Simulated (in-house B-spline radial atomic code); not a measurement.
# Fl⁷³⁺: parity violation, electron EDM and field shifts

Aim: for Fl⁷³⁺, one electron outside the core [Kr] 4d3/2^4, the dipole amplitudes that the weak charge of the nucleus induces, the enhancement of an electron EDM and the field-shift constants, at three levels.

Method: Dirac-Hartree-Fock, RPA and Brueckner orbitals, sums over states, B-spline basis. Code: an in-house B-spline radial atomic code, version 1.

## (1) Starting point

| Property | Result |
| --- | --- |
| element | flerovium (Z = 114) |
| charge | +73 |
| closed core | [Kr] 4d3/2^4 |
| nucleus | mass number 290, rms radius 6.104 fm |
| note | closed in jj coupling only; configuration taken from the isoelectronic series |

## (2) The run

Settings:

```ini
basis_form = 2
Z = 114
core_configuration = [Kr] 4d-4
rms_radius = 6.103572572549927
mass_number = 290
speed_of_light = 137.035999084
box_radius = 0.946
lmax = 6
intervals = 52
virtual_cutoff = 25992.0
```

Started as:

```console
python run_mb.py task.json out
```

The settings stand in task.json.

Results of the run (chosen fields of its result record, rounded):

```text
{
  "status": "converged",
  "levels_used [hartree]": {
    "5s1/2": [-155.2224, -155.3025],
    "6s1/2": [-100.2844, -100.318],
    "7s1/2": [-58.43614, -58.46692],
    "5p1/2": [-151.0901, -151.1732],
    "6p1/2": [-97.97839, -98.0135],
    "7p1/2": [-56.93878, -56.97145],
    "5p3/2": [-134.6003, -134.6581],
    "6p3/2": [-87.97898, -88.0091],
    "7p3/2": [-45.0927, -45.1249],
    "5d3/2": [-128.5532, -128.6132],
    "6d3/2": [-84.58949, -84.62211],
    "7d3/2": [-43.43175, -43.46721],
    "4d5/2": [-206.0457, -206.1785],
    "5d5/2": [-125.3602, -125.4308],
    "6d5/2": [-82.48824, -82.52743]
  },
  "lowest_core_excitation [hartree]": 6.52874
}
```

It took 38 s on 1 thread of Arm Neoverse N1, shared host; peak memory 0.22 GiB.

States that the finite box pushes up (7d3/2, 7p1/2, 7p3/2, 7s1/2) are left out of the tables; the next lower states can be squeezed a little too.

Valence levels (eV):

```
state       DHF  Brueckner   shift
5s1/2  -4223.82   -4226.00   -2.18
6s1/2  -2728.88   -2729.79  -0.913
5p1/2  -4111.37   -4113.63   -2.26
6p1/2  -2666.13   -2667.08  -0.955
5p3/2  -3662.66   -3664.23   -1.57
6p3/2  -2394.03   -2394.85  -0.820
5d3/2  -3498.11   -3499.74   -1.63
6d3/2  -2301.80   -2302.68  -0.888
4d5/2  -5606.79   -5610.40   -3.61
```

## (3) Parity-violating amplitudes

In the record:

```text
{
  "pnc": [
    ["6s1/2", "5s1/2", 0.18623, 0.17149, 0.17143],
    ["5d3/2", "5s1/2", 1.5969, 1.4645, 1.4676],
    ["6p1/2", "5p1/2", 0.17385, 0.16062, 0.1612],
    ["5p3/2", "5p1/2", 1.7217, 1.5923, 1.5955],
    ["7s1/2", "5s1/2", 0.21095, 0.20264, 0.20287]
  ]
}
```

Size of E1 per unit weak charge (10⁻¹¹ e bohr):

```
pair of states     DHF     RPA  Brueckner + RPA
 6s1/2 – 5s1/2  0.1862  0.1715           0.1714
 5d3/2 – 5s1/2   1.597   1.464            1.468
 6p1/2 – 5p1/2  0.1739  0.1606           0.1612
 5p3/2 – 5p1/2   1.722   1.592            1.595
```

## (4) T-violating constants

The record's fields for this part:

```text
{
  "edm": [
    ["5s1/2", 2217.9, 2023.1, 2027.4, -20.395, -18.611, -18.651],
    ["6s1/2", 3391.4, 3318.1, 3323.0, -31.215, -30.548, -30.593],
    ["5p1/2", -2282.5, -2092.4, -2096.6, 20.991, 19.25, 19.289],
    ["6p1/2", -3442.8, -3373.1, -3378.1, 31.689, 31.055, 31.101]
  ]
}
```

Enhancement factor of the electron EDM:

```
state    DHF    RPA  Brueckner + RPA
5s1/2   2218   2023             2027
6s1/2   3391   3318             3323
5p1/2  -2282  -2092            -2097
6p1/2  -3443  -3373            -3378
```

## (5) Response to the nuclear radius

From the result record:

```text
{
  "field_shift [state, GHz/fm^2 (three levels)]": [
    ["5s1/2", 58648.0, 57503.0, 57603.0],
    ["6s1/2", 33205.0, 32468.0, 32500.0],
    ["5p1/2", 15535.0, 12707.0, 12733.0],
    ["6p1/2", 8938.7, 7316.8, 7324.9],
    ["5p3/2", 0.14506, -1795.4, -1798.9],
    ["6p3/2", 0.096681, -1153.1, -1154.3],
    ["5d3/2", 0.0033458, -1670.2, -1673.8],
    ["6d3/2", 0.0023735, -1097.8, -1098.8],
    ["4d5/2", 7.7664e-07, -3876.0, -3883.3],
    ["5d5/2", 4.8155e-07, -1496.2, -1498.4]
  ]
}
```

Field-shift constants (GHz/fm²):

```
state       DHF    RPA  Brueckner + RPA
5s1/2     58648  57503            57603
6s1/2     33205  32468            32500
5p1/2     15535  12707            12733
6p1/2      8939   7317             7325
5p3/2    0.1451  -1795            -1799
6p3/2   0.09668  -1153            -1154
5d3/2  0.003346  -1670            -1674
6d3/2  0.002374  -1098            -1099
```

## (6) Summary of results

| quantity | value |
| --- | --- |
| E1 (6s1/2 – 5s1/2) per unit weak charge | 0.1714 × 10⁻¹¹ e bohr |
| EDM enhancement, 5s1/2 | 2027 |
| atomic EDM per C_SP and nucleon, 5s1/2 | -18.65 × 10⁻²⁰ e cm |
| field shift, 5s1/2 | 57603 GHz/fm² |

**Reading.** The 6s1/2 – 5s1/2 amplitude changes by -7.9 % from DHF to RPA and by -0.035 % more on Brueckner orbitals. The EDM enhancement of 5s1/2 is 2027, so in that state the EDM exceeds the electron's own. It is not the lowest valence state computed (4d5/2). These effects come from s and p1/2 electrons at the nucleus and grow steeply with Z. 5p3/2 has no density at the nucleus, so its DHF field shift is near zero; the RPA value, -1795 GHz/fm², comes from the core's response and has the opposite sign to that of the s states. Breit, QED, the neutron skin and higher orders are left out.
